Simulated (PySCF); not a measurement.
# AlF3 (SMILES [F][Al]([F])[F]) at FCI/STO-3G

Aim: the energy change on altering one bond length of AlF3 at FCI/STO-3G, from 2 runs. The job is set up through a Python script.

The calculation is run with PySCF 2.14.0.

10 further runs of the same task are left out: 2 that didn't finish, 8 set aside as unsound or not needed.

## 1. The structure to begin with

The species is AlF3 (4 atoms), meant as a singlet with charge 0. SMILES: `[F][Al]([F])[F]`. Geometry: a GFN2-xTB relaxation, a rough one for these elements and not checked as a minimum.

Bond lengths: Al1–F2 1.631 Å, Al1–F3 1.631 Å, Al1–F4 1.631 Å. Angles: F2–Al1–F3 120.0°, F2–Al1–F4 120.0°, F3–Al1–F4 120.0°.

## 2. The energy at FCI/STO-3G

job.py reads:

```python
from pyscf import gto, mcscf

mol = gto.Mole()
mol.atom = 'Al -0.000200 -0.000290 -0.001260; F 1.630840 -0.027090 0.013490; F -0.791540 1.425990 -0.016640; F -0.839100 -1.398610 0.004400'
mol.basis = 'sto-3g'
mol.charge = 0
mol.spin = 0
mol.verbose = 4
mol.max_memory = 1860
mol.build()

calc0 = mol.RHF()
calc0.conv_tol = 1e-10
calc0.kernel()
if not calc0.converged:
    calc0 = calc0.newton().run(calc0.mo_coeff, calc0.mo_occ)

cas = mcscf.CASCI(calc0, calc0.mo_coeff.shape[-1] - 8, (mol.nelec[0] - 8, mol.nelec[1] - 8))  # full CI above the frozen core
cas.fix_spin_(ss=0.0)
cas.kernel()
energy = cas.e_tot
print('E = %.10f Eh' % energy)
```

The run is started by

```console
$ OMP_NUM_THREADS=1 python job.py
```

Standard output:

```text
PySCF version 2.14.0

[INPUT] num. atoms = 4
[INPUT] num. electrons = 40
[INPUT] charge = 0
[INPUT] spin (= nelec alpha-beta = 2S) = 0
[INPUT] symmetry False subgroup None
[INPUT] Mole.unit = angstrom
[INPUT] Symbol           X                Y                Z      unit          X                Y                Z       unit  Magmom
[INPUT]  1 Al    -0.000200000000  -0.000290000000  -0.001260000000 AA   -0.000377945225  -0.000548020576  -0.002381054917 Bohr   0.0
[INPUT]  2 F      1.630840000000  -0.027090000000   0.013490000000 AA    3.081840952986  -0.051192680714   0.025492405420 Bohr   0.0
[INPUT]  3 F     -0.791540000000   1.425990000000  -0.016640000000 AA   -1.495793816638   2.694730556369  -0.031445042713 Bohr   0.0
[INPUT]  4 F     -0.839100000000  -1.398610000000   0.004400000000 AA   -1.585669191123  -2.642989855078   0.008314794948 Bohr   0.0

nuclear repulsion = 159.395255410957
number of shells = 14
number of NR pGTOs = 72
number of NR cGTOs = 24
basis = sto-3g
ecp = {}

******** <class 'pyscf.scf.hf.RHF'> ********
method = RHF
initial guess = minao
damping factor = 0
level_shift factor = 0
DIIS = <class 'pyscf.scf.diis.CDIIS'>
diis_start_cycle = 1
diis_space = 8
diis_damp = 0
SCF conv_tol = 1e-10
SCF conv_tol_grad = None
SCF max_cycles = 50
direct_scf = True
direct_scf_tol = 1e-13
Set gradient conv threshold to 1e-05
Initial guess from minao.
init E= -532.781322799443
  HOMO = -0.689542576289469  LUMO = 0.00727473408712076  gap/eV = 18.96136
cycle= 1 E= -533.123220560487  delta_E= -0.342  |g|= 0.521  |ddm|= 2.48
  HOMO = -0.317178313605733  LUMO = 0.313963915552361  gap/eV = 17.17425
cycle= 2 E= -533.244344399288  delta_E= -0.121  |g|= 0.0952  |ddm|=    1
  HOMO = -0.377856628988843  LUMO = 0.365893345876628  gap/eV = 20.23847
cycle= 3 E= -533.24732146461  delta_E= -0.00298  |g|= 0.0187  |ddm|= 0.124
  HOMO = -0.378511882933849  LUMO = 0.368529686102412  gap/eV = 20.32804
cycle= 4 E= -533.247566115189  delta_E= -0.000245  |g|= 0.00353  |ddm|= 0.0472
  HOMO = -0.37788884974844  LUMO = 0.368488773111222  gap/eV = 20.30997
cycle= 5 E= -533.247577343039  delta_E= -1.12e-05  |g|= 0.000642  |ddm|= 0.0106
  HOMO = -0.377872526269283  LUMO = 0.368542463295251  gap/eV = 20.31099
cycle= 6 E= -533.247577704808  delta_E= -3.62e-07  |g|= 6.7e-05  |ddm|= 0.00201
  HOMO = -0.377858353704241  LUMO = 0.368534730196243  gap/eV = 20.31039
cycle= 7 E= -533.24757770802  delta_E= -3.21e-09  |g|= 9.35e-06  |ddm|= 0.000168
  HOMO = -0.377856646524656  LUMO = 0.368536069387024  gap/eV = 20.31038
cycle= 8 E= -533.247577708065  delta_E= -4.43e-11  |g|= 6.04e-07  |ddm|= 1.98e-05
  HOMO = -0.377856563649458  LUMO = 0.368535962548247  gap/eV = 20.31038
Extra cycle  E= -533.247577708064  delta_E= 5.68e-13  |g|= 1.8e-07  |ddm|= 1.26e-06
converged SCF energy = -533.247577708064

******** <class 'pyscf.mcscf.casci.CASCI'> ********
CAS (12e+12e, 16o), ncore = 8, nvir = 0
natorb = False
canonicalization = True
sorting_mo_energy = False
******** <class 'pyscf.fci.addons.SpinPenaltyFCISolver'> ********
max. cycles = 200
conv_tol = 1e-08
davidson only = True
linear dependence = 1e-12
level shift = 0.001
max iter space = 12
nroots = 1
pspace_size = 400
spin = None
Density matrix diagonal elements [1.99764022 1.99741432 1.99741509 1.98088293 1.98812079 1.98808511
 1.98490772 1.99592337 1.98882514 1.98883056 1.97725873 1.97718514
 0.03783164 0.05516408 0.02227016 0.02224502]
CASCI converged
CASCI E = -533.338674708018  E(CI) = -120.119440735740  S^2 = 0.0000000
E = -533.3386747080 Eh
```

Wall time 3 min (1 thread of Arm Neoverse V2, shared host); peak memory 0.84 GiB.

## 3. The distorted shape, same level

input.py reads:

```python
from pyscf import gto, mcscf

molecule = gto.M(
    atom='''
Al       0.670917       1.118361      -0.005788
F        2.301957       1.091561       0.008962
F       -0.120423       2.544641      -0.021168
F       -0.839100      -1.398610       0.004400
''',
    max_memory=1860,
    charge=0,
    basis='sto-3g',
    verbose=4,
)

mf = molecule.RHF()
mf.conv_tol = 1e-10
mf.kernel()
if not mf.converged:
    mf = mf.newton().run(mf.mo_coeff, mf.mo_occ)

cas = mcscf.CASCI(mf, mf.mo_coeff.shape[-1] - 8, (molecule.nelec[0] - 8, molecule.nelec[1] - 8))  # full CI above the frozen core
cas.fix_spin_(ss=0.0)
cas.kernel()
e_tot = cas.e_tot
print(f'total energy: {e_tot:.8f} hartree')
```

The run is started by

```console
$ OMP_NUM_THREADS=1 python input.py
```

Standard output:

```text
PySCF version 2.14.0

[INPUT] num. atoms = 4
[INPUT] num. electrons = 40
[INPUT] charge = 0
[INPUT] spin (= nelec alpha-beta = 2S) = 0
[INPUT] symmetry False subgroup None
[INPUT] Mole.unit = angstrom
[INPUT] Symbol           X                Y                Z      unit          X                Y                Z       unit  Magmom
[INPUT]  1 Al     0.670917000000   1.118361000000  -0.005788000000 AA    1.267849382315   2.113395998395  -0.010937734809 Bohr   0.0
[INPUT]  2 F      2.301957000000   1.091561000000   0.008962000000 AA    4.350068280525   2.062751338256   0.016935725528 Bohr   0.0
[INPUT]  3 F     -0.120423000000   2.544641000000  -0.021168000000 AA   -0.227566489098   4.808674575339  -0.040001722605 Bohr   0.0
[INPUT]  4 F     -0.839100000000  -1.398610000000   0.004400000000 AA   -1.585669191123  -2.642989855078   0.008314794948 Bohr   0.0

nuclear repulsion = 133.563343910685
number of shells = 14
number of NR pGTOs = 72
number of NR cGTOs = 24
basis = sto-3g
ecp = {}

******** <class 'pyscf.scf.hf.RHF'> ********
method = RHF
initial guess = minao
damping factor = 0
level_shift factor = 0
DIIS = <class 'pyscf.scf.diis.CDIIS'>
diis_start_cycle = 1
diis_space = 8
diis_damp = 0
SCF conv_tol = 1e-10
SCF conv_tol_grad = None
SCF max_cycles = 50
direct_scf = True
direct_scf_tol = 1e-13
Set gradient conv threshold to 1e-05
Initial guess from minao.
init E= -532.229874807279
  HOMO = -0.600530565270082  LUMO = -0.174167070061981  gap/eV = 11.60194
cycle= 1 E= -532.676179860513  delta_E= -0.446  |g|= 0.512  |ddm|= 2.49
  HOMO = 0.104999746265823  LUMO = 0.133217155514943  gap/eV = 0.76783
cycle= 2 E= -532.538782393398  delta_E= 0.137  |g|= 0.683  |ddm|= 3.12
  HOMO = -0.130454597620207  LUMO = 0.0670765891227879  gap/eV = 5.37510
cycle= 3 E= -532.913056471147  delta_E= -0.374  |g|= 0.135  |ddm|=  2.2
  HOMO = -0.112618482394224  LUMO = 0.125204332953379  gap/eV = 6.47149
cycle= 4 E= -532.931656875412  delta_E= -0.0186  |g|= 0.033  |ddm|= 0.538
  HOMO = -0.151144392204913  LUMO = 0.139841941700307  gap/eV = 7.91814
cycle= 5 E= -532.932486685602  delta_E= -0.00083  |g|= 0.00774  |ddm|= 0.0749
  HOMO = -0.150122191113402  LUMO = 0.137195971994893  gap/eV = 7.81833
cycle= 6 E= -532.932541328603  delta_E= -5.46e-05  |g|= 0.00159  |ddm|= 0.0281
  HOMO = -0.150190850925392  LUMO = 0.137658672801558  gap/eV = 7.83278
cycle= 7 E= -532.932543367104  delta_E= -2.04e-06  |g|= 0.000317  |ddm|= 0.004
  HOMO = -0.149874482441324  LUMO = 0.137594284493008  gap/eV = 7.82242
cycle= 8 E= -532.932543455943  delta_E= -8.88e-08  |g|= 8.8e-05  |ddm|= 0.00121
  HOMO = -0.149918342930066  LUMO = 0.137592312138862  gap/eV = 7.82356
cycle= 9 E= -532.932543463313  delta_E= -7.37e-09  |g|= 1.86e-05  |ddm|= 0.000258
  HOMO = -0.149925449845415  LUMO = 0.137594555653138  gap/eV = 7.82382
cycle= 10 E= -532.932543464304  delta_E= -9.91e-10  |g|= 1.42e-05  |ddm|= 9.92e-05
  HOMO = -0.149925131869381  LUMO = 0.13759406528828  gap/eV = 7.82380
cycle= 11 E= -532.932543465804  delta_E= -1.5e-09  |g|= 6.33e-06  |ddm|= 0.000243
  HOMO = -0.149925425270095  LUMO = 0.13759427817481  gap/eV = 7.82381
cycle= 12 E= -532.932543466108  delta_E= -3.04e-10  |g|= 1.37e-06  |ddm|= 0.000147
  HOMO = -0.14992524324786  LUMO = 0.137594341786048  gap/eV = 7.82381
cycle= 13 E= -532.932543466115  delta_E= -6.82e-12  |g|= 2.09e-07  |ddm|= 2.04e-05
  HOMO = -0.149925192138311  LUMO = 0.137594363039359  gap/eV = 7.82381
Extra cycle  E= -532.932543466115  delta_E= 6.82e-13  |g|= 9.15e-08  |ddm|= 5.09e-07
converged SCF energy = -532.932543466115

******** <class 'pyscf.mcscf.casci.CASCI'> ********
CAS (12e+12e, 16o), ncore = 8, nvir = 0
natorb = False
canonicalization = True
sorting_mo_energy = False
******** <class 'pyscf.fci.addons.SpinPenaltyFCISolver'> ********
max. cycles = 200
conv_tol = 1e-08
davidson only = True
linear dependence = 1e-12
level shift = 0.001
max iter space = 12
nroots = 1
pspace_size = 400
spin = None
Density matrix diagonal elements [1.99760624 1.99739622 1.99964606 1.97895418 1.979737   1.98778113
 1.97947356 1.9852832  1.98253963 1.99977963 1.99992414 1.30826765
 0.70270547 0.0409277  0.03716585 0.02281235]
CASCI converged
CASCI E = -533.165291253888  E(CI) = -111.494640301204  S^2 = 0.0000000
total energy: -533.16529125 hartree
```

Run time: 3.4 min. Hardware: 1 thread of Arm Neoverse V2, shared host; peak memory 0.84 GiB.

## 4. What came out

At FCI/STO-3G, 8 core orbitals frozen:

| quantity | value |
| --- | --- |
| first shape: total energy | -533.33867 Eh |
| first shape: dipole moment (Hartree–Fock density) | 0.01 D |
| first shape: HOMO energy (Hartree–Fock orbitals) | -10.28 eV |
| first shape: LUMO energy (Hartree–Fock orbitals) | 10.03 eV |
| first shape: HOMO–LUMO gap (Hartree–Fock orbitals) | 20.31 eV |
| first shape: correlation energy (8 core orbitals frozen) | -91.1 mEh |
| distorted shape: total energy | -533.16529 Eh |
| distorted shape: dipole moment (Hartree–Fock density) | 2.27 D |
| distorted shape: HOMO energy (Hartree–Fock orbitals) | -4.08 eV |
| distorted shape: LUMO energy (Hartree–Fock orbitals) | 3.74 eV |
| distorted shape: HOMO–LUMO gap (Hartree–Fock orbitals) | 7.82 eV |
| distorted shape: correlation energy (8 core orbitals frozen) | -232.7 mEh |
| energy change with the Al1–F4 bond stretched from 1.631 to 2.935 Å | 4.718 eV |

In words: With the Al1–F4 bond stretched from 1.631 to 2.935 Å the energy rises by 4.72 eV (455 kJ/mol). The first shape isn't relaxed at this level, so the change isn't measured from a minimum. The minimal basis adds a large error of its own. Mulliken charges (distorted shape) of the mean-field density run from -0.35 on F2 to +1.03 on Al1.
